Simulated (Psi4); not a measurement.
# wB97X/def2-SVPD (core potential) run of SnH3OF (SMILES [OH][SnH2][F])

What is the vertical singlet–triplet gap of SnH3OF at wB97X/def2-SVPD (core potential)? 

The results are computed with Psi4 1.11.

8 further runs of the same task are left out: 7 that didn't finish, 1 set aside as unsound or not needed. Runs told in other sessions of the task aren't counted.

## (1) The system as given

The species is SnH3OF (6 atoms), meant as a singlet with charge 0. As SMILES, `[OH][SnH2][F]`. Geometry: relaxed at PBE0-D4/def2-TZVP. This is one conformer, not always the lowest.

Bond lengths: O1–Sn2 1.948 Å, Sn2–F3 1.922 Å, O1–H4 0.960 Å, Sn2–H5 1.701 Å, Sn2–H6 1.692 Å. Angles: O1–Sn2–F3 105.3°, O1–Sn2–H5 111.8°, O1–Sn2–H6 106.0°, F3–Sn2–H5 104.3°, F3–Sn2–H6 107.5°, Sn2–O1–H4 114.0°, H5–Sn2–H6 120.8°.

## (2) The energy at wB97X/def2-SVPD (core potential)

fh3osn.py reads:

```python
import psi4

psi4.set_memory(2200000000)
psi4.set_num_threads(1)
psi4.core.set_output_file('run.log', False)

m = psi4.geometry("""
0 1
O     -1.414400    -0.333000    -0.425000
Sn     0.302300     0.255900     0.283700
F      1.409100    -1.315100     0.302100
H     -1.368600    -0.685700    -1.316700
H      1.096100     1.317100    -0.782100
H      0.017500     0.696700     1.891900
units angstrom
symmetry c1
""")

psi4.set_options({
    'basis': 'def2-SVPD',
    'puream': True,
    'e_convergence': 1e-09,
    'd_convergence': 1e-08,
    'scf_type': 'pk',
    'dft_radial_points': 99,
    'dft_spherical_points': 590,
})

result, w = psi4.energy("wb97x", molecule=m, return_wfn=True)
psi4.oeprop(w, "MAYER_INDICES", "QUADRUPOLE", "LOWDIN_CHARGES", title="WB97X")
print('E =', round(result, 9))
```

Started as:

```bash
$ python fh3osn.py
```

run.log:

```text
[...]
    !!!  WARNING: ECP capability is in beta. Please check occupations closely.  !!!
[...]
  Running in c1 symmetry.
[...]
  Nuclear repulsion =  145.590402924990826
[...]
  Multiplicity = 1
[...]
  Nalpha       = 21
  Nbeta        = 21
[...]
    Number of basis functions: 102
[...]
   @RKS iter   1:  -390.81021017753227   -1.68344e+00   8.14804e-03 ADIIS/DIIS
[...]
   @RKS iter  11:  -391.07104311957607   -2.76259e-11   6.37303e-09 DIIS
[...]
    Orbital Energies [Eh]
    ---------------------
    Doubly Occupied:
       1A    -24.708015     2A    -19.214150     3A     -5.250170
       4A     -3.601396     5A     -3.599250     6A     -3.596580
       7A     -1.257056     8A     -1.201743     9A     -1.185832
      10A     -1.184199    11A     -1.182947    12A     -1.160584
      13A     -1.079782    14A     -0.670870    15A     -0.577962
      16A     -0.516202    17A     -0.513187    18A     -0.496881
      19A     -0.459232    20A     -0.444757    21A     -0.424420
[...]
  @RKS Final Energy:  -391.07104311957607
   => Energetics <=
    Nuclear Repulsion Energy =            145.5904029249908262
    One-Electron Energy =                -911.1318564835262350
    Two-Electron Energy =                 401.3365199694647458
    DFT Exchange-Correlation Energy =     -26.8661095305053941
    Empirical Dispersion Energy =           0.0000000000000000
    VV10 Nonlocal Energy =                  0.0000000000000000
    Total Energy =                       -391.0710431195760748
[...]
 Multipole Moments:
 ------------------------------------------------------------------------------------
     Multipole            Electronic (a.u.)      Nuclear  (a.u.)        Total (a.u.)
 ------------------------------------------------------------------------------------
 L = 1.  Multiply by 2.5417464519 to convert [e a0] to [Debye]
 Dipole X            :          5.5261415           -5.5037722            0.0223692
 Dipole Y            :         16.0932431          -15.1119238            0.9813193
 Dipole Z            :          6.1136945           -6.3430160           -0.2293215
 Magnitude           :                                                    1.0080061
 L = 2.  Multiply by 1.3450342976 to convert [e a0^2] to [Debye ang]
 Quadrupole XX       :       -166.0772341          134.7253111          -31.3519229
 Quadrupole XY       :         26.6685492          -24.5166966            2.1518526
[...]
```

Standard output:

```text
E = -391.07104312
```

It took 19 s on 1 thread of Intel Xeon Platinum 8488C (Sapphire Rapids), shared host; peak memory 0.96 GiB.

## (3) The triplet: energy and forces at U-wB97X/def2-SVPD (core potential)

fh3osn.json reads:

```json
{
 "schema_name": "qcschema_input",
 "schema_version": 1,
 "molecule": {
  "schema_name": "qcschema_molecule",
  "schema_version": 2,
  "symbols": ["O", "Sn", "F", "H", "H", "H"],
  "geometry": [-2.67282863, -0.6292788, -0.8031336, 0.57126421, 0.48358092, 0.5361153, 2.66281308, -2.48517883, 0.57088626, -2.58627917, -1.2957852, -2.48820239, 2.07132881, 2.48895828, -1.4779548, 0.03307021, 1.31657219, 3.57517286],
  "molecular_charge": 0,
  "molecular_multiplicity": 3,
  "fix_symmetry": "c1",
  "fix_com": true,
  "fix_orientation": true
 },
 "driver": "gradient",
 "model": {
  "method": "wb97x",
  "basis": "def2-SVPD"
 },
 "keywords": {
  "reference": "uks",
  "puream": true,
  "e_convergence": 1e-09,
  "d_convergence": 1e-06,
  "scf_type": "pk",
  "dft_radial_points": 99,
  "dft_spherical_points": 590,
  "maxiter": 100,
  "soscf": true,
  "soscf_start_convergence": 0.001,
  "scf_properties": ["MAYER_INDICES", "LOWDIN_CHARGES", "MULLIKEN_CHARGES"]
 }
}
```

Started as:

```bash
$ psi4 --qcschema fh3osn.json -n 1 --memory 2200MB
```

stdout, shortened:

```text
[...]
    !!!  WARNING: ECP capability is in beta. Please check occupations closely.  !!!
[...]
  Running in c1 symmetry.
[...]
  Nuclear repulsion =  145.590402903638193
[...]
  Multiplicity = 3
[...]
  Nalpha       = 22
  Nbeta        = 20
[...]
    Number of basis functions: 102
[...]
   @UKS iter   1:  -390.42438910664788   -1.32154e+00   9.25231e-03 DIIS/ADIIS
[...]
   @UKS iter  21:  -390.82280592144974   -3.44016e-10   1.15421e-07 SOKS, nmicro=conv
[...]
   @S^2 Observed:                2.009909958E+00
[...]
  @UKS Final Energy:  -390.82280592144974
   => Energetics <=
    Nuclear Repulsion Energy =            145.5904029036381928
    One-Electron Energy =                -910.0698371095970742
    Two-Electron Energy =                 400.4777210294957399
    DFT Exchange-Correlation Energy =     -26.8210927449865579
    Empirical Dispersion Energy =           0.0000000000000000
    VV10 Nonlocal Energy =                  0.0000000000000000
    Total Energy =                       -390.8228059214497421
  UHF NO Occupations:
  HONO-2 :   20  A 1.9966485
  HONO-1 :   21  A 1.0000000
[...]
 Multipole Moments:
[...]
  Mulliken Charges: (a.u.)
   Center  Symbol    Alpha    Beta     Spin     Total
       1     O     4.51348  3.62973  0.88375 -0.14321
       2    SN    11.19532 10.36691  0.82841  0.43777
       3     F     4.79724  4.80080 -0.00356 -0.59804
       4     H     0.35259  0.38440 -0.03180  0.26301
       5     H     0.59838  0.37074  0.22764  0.03088
       6     H     0.54299  0.44742  0.09556  0.00959
   Total alpha = 22.00000, Total beta = 20.00000, Total charge = -0.00000
  Lowdin Charges: (a.u.)
   Center  Symbol    Alpha    Beta     Spin     Total
[...]
  -Total Gradient:
     Atom            X                  Y                   Z
    ------   -----------------  -----------------  -----------------
       1        0.119273831876     0.016896668605     0.002980480263
       2       -0.077584680995    -0.039132142300    -0.034252014149
       3       -0.019784783952     0.020226825153    -0.004332846929
       4        0.000195122391     0.024164394815     0.045180529974
       5       -0.014747497524    -0.016569584555     0.000519216674
       6       -0.007802018072    -0.005568710926    -0.010362960551
[...]
```

The result, in JSON:

```text
{
 "driver": "gradient",
 "model": {
  "method": "wb97x",
  "basis": "def2-SVPD"
 },
 "success": true,
 "return_result": [0.1192738318761076, 0.016896668605373283, 0.00298048026271, -0.07758468099526611, -0.03913214229996421, -0.034252014148594134, -0.019784783952469857, 0.020226825152957574, -0.004332846928720931, 0.00019512239057821131, 0.02416439481531349, 0.045180529974221645, -0.014747497524121932, -0.016569584554973524, 0.0005192166739584059, -0.007802018072444596, -0.005568710925669282, -0.010362960550932387],
 "properties": {
  "calcinfo_nbasis": 102,
  "calcinfo_nmo": 102,
  "calcinfo_nalpha": 22,
  "calcinfo_nbeta": 20,
  "calcinfo_natom": 6,
  "nuclear_repulsion_energy": 145.5904029036382,
  "return_energy": -390.82280592144974,
  "return_gradient": [0.1192738318761076, 0.016896668605373283, 0.00298048026271, -0.07758468099526611, -0.03913214229996421, -0.034252014148594134, -0.019784783952469857, 0.020226825152957574, -0.004332846928720931, 0.00019512239057821131, 0.02416439481531349, 0.045180529974221645, -0.014747497524121932, -0.016569584554973524, 0.0005192166739584059, -0.007802018072444596, -0.005568710925669282, -0.010362960550932387],
  "scf_one_electron_energy": -910.0698371095971,
  "scf_two_electron_energy": 400.47772102949574,
  "scf_xc_energy": -26.821092744986558,
  "scf_dipole_moment": [-0.8599530466078438, 0.6247448996795875, -0.21904823969831],
  "scf_total_energy": -390.82280592144974,
  "scf_total_gradient": [0.1192738318761076, 0.016896668605373283, 0.00298048026271, -0.07758468099526611, -0.03913214229996421, -0.034252014148594134, -0.019784783952469857, 0.020226825152957574, -0.004332846928720931, 0.00019512239057821131, 0.02416439481531349, 0.045180529974221645, -0.014747497524121932, -0.016569584554973524, 0.0005192166739584059, -0.007802018072444596, -0.005568710925669282, -0.010362960550932387],
  "scf_iterations": 21
 }
}
```

Run time: 4.6 min. Hardware: 1 thread of Intel Xeon Platinum 8488C (Sapphire Rapids), shared host; peak memory 0.97 GiB.

## (4) Summary of results

At wB97X/def2-SVPD (core potential):

```
                                        quantity          value
                           singlet: total energy  -391.07104 Eh
                          singlet: dipole moment         2.56 D
                            singlet: HOMO energy      -11.55 eV
                            singlet: LUMO energy        1.37 eV
                          singlet: HOMO–LUMO gap       12.92 eV
                           triplet: total energy  -390.82281 Eh
                          triplet: dipole moment         2.76 D
     triplet: HOMO energy (highest over α and β)       -4.93 eV
                                   triplet: ⟨S²⟩          2.010
               triplet: largest force on an atom     6.196 eV/Å
vertical energy of the triplet above the singlet       6.755 eV
```

In words: At this shape the triplet lies 6.75 eV (156 kcal/mol) above the singlet.
